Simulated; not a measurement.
NiMoIrPdW:

```
CELL_PARAMETERS angstrom
4.14670 0.00000 0.00000
-2.07335 3.59115 0.00000
0.00000 0.00000 5.41629
ATOMIC_POSITIONS crystal
Ni 0.00000 0.00000 0.02221
Mo 0.66667 0.33333 0.45996
Pd 0.33333 0.66667 0.74601
Ir 0.33333 0.66667 0.25641
W 0.66667 0.33333 0.99985
```

The cell was built by a generator and needn't be a form met in nature.

Base run:

* Program: an electronic-structure code
* Functional: PBE
* Potentials or basis: built-in PAW
* Cutoff: 420 eV (not typed: the program's choice for these potentials)
* k mesh: 7 × 7 × 5
* Occupations: fermi-dirac, width 0.05 eV
* Spin: collinear spin, ferromagnetic start
* Starting moments: [1.0, 1.0, 0.0, 0.6, 0.0] μB
* Hubbard terms: Ir d U = 6 eV, Mo d U = 6 eV, Ni d U = 6 eV, Pd d U = 6 eV, W d U = 6 eV

Its results: band gap on the k mesh none (metal or under the smearing width); pressure 31.3 GPa; net moment 2.05 μB per cell; largest force 3.663 eV/Å.

Q: After a change of settings the same cell gave: band gap on the k mesh none (metal or under the smearing width); pressure 0.0 GPa; net moment 0.00 μB per cell; largest force 0.158 eV/Å. Which change was it?
A. functional from PBE to r2SCAN; cutoff from 420 eV (not typed: the program's choice for these potentials) to 500 eV (not typed: the program's choice for these potentials); hubbard terms from Ir d U = 6 eV, Mo d U = 6 eV, Ni d U = 6 eV, Pd d U = 6 eV, W d U = 6 eV to none; hubbard projectors from ortho-atomic (the default) to none
B. hubbard terms from Ir d U = 6 eV, Mo d U = 6 eV, Ni d U = 6 eV, Pd d U = 6 eV, W d U = 6 eV to Ir d U = 4 eV, Mo d U = 4 eV, Ni d U = 4 eV, Pd d U = 4 eV, W d U = 4 eV
C. functional from PBE to RPBE; hubbard terms from Ir d U = 6 eV, Mo d U = 6 eV, Ni d U = 6 eV, Pd d U = 6 eV, W d U = 6 eV to none; hubbard projectors from ortho-atomic (the default) to none
D. hubbard terms from Ir d U = 6 eV, Mo d U = 6 eV, Ni d U = 6 eV, Pd d U = 6 eV, W d U = 6 eV to none; hubbard projectors from ortho-atomic (the default) to none

A: D.

Caveats: the magnetic or orbital state may not be the lowest (some runs); the pressure on the cell as given is tens of GPa (some runs); the U is typed as a test and isn't derived for this compound (some runs); forces of over 1 eV/Å show positions far from the minimum, so gaps and moduli don't describe the material at rest (some runs); spin-orbit coupling is left out, which moves the levels of the heavy elements (some runs); the starting moments weren't kept (some runs).

The runs don't all hold the same shells in valence.

Timing: 9 timed runs behind this (inputs of 5 atoms) took 5.7 s to 1.8 min of wall time each (median 15 s), on 8 threads of various AMD EPYC and Intel Xeon processors. For example: RPBE band structure, 6.6 s; PBE band structure, 7.7 s; PBE single point (2 runs), 5.8 to 20 s each; r2SCAN band structure, 30 s. Launch command: `dft run input.yaml --threads 8 --pin off --max-ram 20480MiB --backend cpu --events-out ev --progress --plain --runs-dir out`. The times give a sense of scale, and aren't a controlled comparison. The hosts were shared, and the program was a development build.
